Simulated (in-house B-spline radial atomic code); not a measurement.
# Ts¹¹⁴⁺: other nuclei and constants

Aim: how the energy and levels of Ts¹¹⁴⁺ answer to the nuclear charge and the speed of light.

The numbers are computed with in-house B-spline radial atomic code version 1 (Dirac-Hartree-Fock, average of configuration, Fermi nucleus, basis-set limit), except any that are marked as measured or tabulated.

**1. The atom as given**

* element: tennessine (Z = 117)
* charge: +114
* electrons: 3
* configuration: [He] 2s1
* Hamiltonian: Dirac-Coulomb
* nucleus: Fermi, rms radius 6.129 fm

Outer shells as boxes (Hund's rule):

[He] 2s1
```
[He] core
2s [↑ ]
```

The boxes draw the filling by Hund's rule, which heavy ions in jj coupling don't follow; these runs average over all states of the configuration.

Input settings:

```ini
Z = 117
electrons = 3.0
configuration = [He] 2s1
hamiltonian = dirac
method = hf
spin_polarised = False
nucleus = fermi
rms_radius = 6.128898200322215
mass_number = 294
atomic_mass = 294.21084
speed_of_light = 137.035999084
```

From the earlier run of the reference: total energy -19967.290595 hartree (electron-nucleus part -56034.9115, recoil term 0.03723063). Levels, eight at most:

| orbital | occupation | energy (eV) | <r> (bohr) |
| --- | --- | --- | --- |
| 1s1/2 | 2 | -237844.2 | 0.008941 |
| 2s1/2 | 1 | -62639.9 | 0.03559 |

**2. Speed of light × 1.02**

Settings: those of step 1 with these lines changed.

```diff
@@ -10,2 +10,2 @@
 atomic_mass = 294.21084
-speed_of_light = 137.035999084
+speed_of_light = 139.77671906568
```

The program writes no log. Results of the run, from its result record (rounded, main fields):

```text
{
  "status": "converged",
  "iterations": 6,
  "energy [hartree]": {"total": -19662.4271664, "kinetic": 34104.5383796, "nuclear": -53946.2180244, "coulomb": 293.713844096, "exact_exchange": -114.461365748},
  "orbitals [hartree, bohr; first row names the columns]": [
    ["name", "occ", "eps", "<r>"],
    ["1s1/2", 2.0, -8611.8986837, 0.009139],
    ["2s1/2", 1.0, -2259.3773207, 0.036364]
  ],
  "sum_r [bohr^k]": {"-1": 462.0657, "1": 0.05464246, "2": 0.001881073},
  "energy_minus_base [hartree]": 304.863428
}
```

Run time: 0.04 s. Hardware: 1 thread, shared host.

energy_minus_base is the energy less that of the reference run.

**3. Speed of light × 0.98**

Settings: those of step 2 with these lines changed.

```diff
@@ -10,2 +10,2 @@
 atomic_mass = 294.21084
-speed_of_light = 139.77671906568
+speed_of_light = 134.29527910232
```

Results of the run:

```text
{
  "status": "converged",
  "iterations": 6,
  "energy [hartree]": {"total": -20311.5357586, "kinetic": 37966.3761402, "nuclear": -58467.5781484, "coulomb": 311.156599547, "exact_exchange": -121.490349991},
  "orbitals [hartree, bohr; first row names the columns]": [
    ["name", "occ", "eps", "<r>"],
    ["1s1/2", 2.0, -8885.8121685, 0.0087249],
    ["2s1/2", 1.0, -2350.2451719, 0.03475]
  ],
  "sum_r [bohr^k]": {"-1": 501.1101, "1": 0.05219951, "2": 0.00173251},
  "energy_minus_base [hartree]": -344.245164
}
```

Wall time 0.04 s (1 thread, shared host).

**4. Speed of light × 3**

Settings: those of step 3 with these lines changed.

```diff
@@ -10,2 +10,2 @@
 atomic_mass = 294.21084
-speed_of_light = 134.29527910232
+speed_of_light = 411.107997252
```

Results of the run:

```text
{
  "status": "converged",
  "iterations": 6,
  "energy [hartree]": {"total": -15605.9176115, "kinetic": 16281.1259889, "nuclear": -32009.9518392, "coulomb": 200.782038719, "exact_exchange": -77.8737999415},
  "orbitals [hartree, bohr; first row names the columns]": [
    ["name", "occ", "eps", "<r>"],
    ["1s1/2", 2.0, -6887.4864721, 0.012516],
    ["2s1/2", 1.0, -1708.0364285, 0.050307]
  ],
  "sum_r [bohr^k]": {"-1": 273.6314, "1": 0.07533914, "2": 0.003387008},
  "energy_minus_base [hartree]": 4361.37298
}
```

Run time: 0.04 s. Hardware: 1 thread, shared host.

**5. Speed of light × 100**

Settings: those of step 4 with these lines changed.

```diff
@@ -10,2 +10,2 @@
 atomic_mass = 294.21084
-speed_of_light = 411.107997252
+speed_of_light = 13703.5999084
```

Results of the run:

```text
{
  "status": "converged",
  "iterations": 5,
  "energy [hartree]": {"total": -15277.6404097, "kinetic": 15271.3763861, "nuclear": -30667.9533082, "coulomb": 194.328687638, "exact_exchange": -75.3921752105},
  "orbitals [hartree, bohr; first row names the columns]": [
    ["name", "occ", "eps", "<r>"],
    ["1s1/2", 2.0, -6747.0193665, 0.012867],
    ["2s1/2", 1.0, -1664.6651643, 0.051837]
  ],
  "sum_r [bohr^k]": {"-1": 262.1486, "1": 0.0775708, "2": 0.003576321},
  "energy_minus_base [hartree]": 4689.65019
}
```

It took 0.03 s on 1 thread, shared host.

**6. Nuclear charge +0.1**

Settings: those of step 5 with these lines changed.

```diff
@@ -1,2 +1,2 @@
-Z = 117
+Z = 117.1
 electrons = 3.0
@@ -10,2 +10,2 @@
 atomic_mass = 294.21084
-speed_of_light = 13703.5999084
+speed_of_light = 137.035999084
```

Results of the run:

```text
{
  "status": "converged",
  "iterations": 6,
  "energy [hartree]": {"total": -20015.2444091, "kinetic": 36025.4108421, "nuclear": -56225.1256451, "coulomb": 302.437850406, "exact_exchange": -117.967456478},
  "orbitals [hartree, bohr; first row names the columns]": [
    ["name", "occ", "eps", "<r>"],
    ["1s1/2", 2.0, -8761.4408875, 0.0089247],
    ["2s1/2", 1.0, -2307.8922402, 0.035525]
  ],
  "sum_r [bohr^k]": {"-1": 481.3196, "1": 0.0533742, "2": 0.001802869},
  "energy_minus_base [hartree]": -47.9538142
}
```

It took 0.04 s on 1 thread, shared host.

**7. Nuclear charge +0.5**

Settings: those of step 6 with these lines changed.

```diff
@@ -1,2 +1,2 @@
-Z = 117.1
+Z = 117.5
 electrons = 3.0
```

Results of the run:

```text
{
  "status": "converged",
  "iterations": 6,
  "energy [hartree]": {"total": -20208.2825805, "kinetic": 36600.0513803, "nuclear": -56994.32837, "coulomb": 304.966113372, "exact_exchange": -118.971704158},
  "orbitals [hartree, bohr; first row names the columns]": [
    ["name", "occ", "eps", "<r>"],
    ["1s1/2", 2.0, -8845.2787968, 0.0088593],
    ["2s1/2", 1.0, -2331.7305777, 0.035266]
  ],
  "sum_r [bohr^k]": {"-1": 486.2744, "1": 0.05298425, "2": 0.001777982},
  "energy_minus_base [hartree]": -240.991986
}
```

Run time: 0.04 s. Hardware: 1 thread, shared host.

**8. Results**

All values are changes from the reference run; energy changes under 5e-04 eV count as noise.

| change | Δ total energy (eV) | Δ 1s1/2 level (eV) | Δ 2s1/2 level (eV) |
| --- | --- | --- | --- |
| speed of light × 1.02 | +8296 | +3502 | +1159 |
| speed of light × 0.98 | -9367 | -3951 | -1313 |
| speed of light × 3 | +1.187e+05 | +5.043e+04 | +1.616e+04 |
| speed of light × 100 | +1.276e+05 | +5.425e+04 | +1.734e+04 |
| nuclear charge +0.1 | -1305 | -566.8 | -161 |
| nuclear charge +0.5 | -6558 | -2848 | -809.7 |

**Reading.** The largest shift, +1.276e+05 eV, belongs to the run "speed of light × 100". With the speed of light a hundred times larger relativity all but vanishes, so that run measures the relativistic lowering of the energy: 127612 eV. Adding 0.1 to the nuclear charge changes the energy by -47.954 hartree; 0.1 times the Hellmann-Feynman slope (electron-nucleus energy over Z) gives -47.893 hartree to first order.
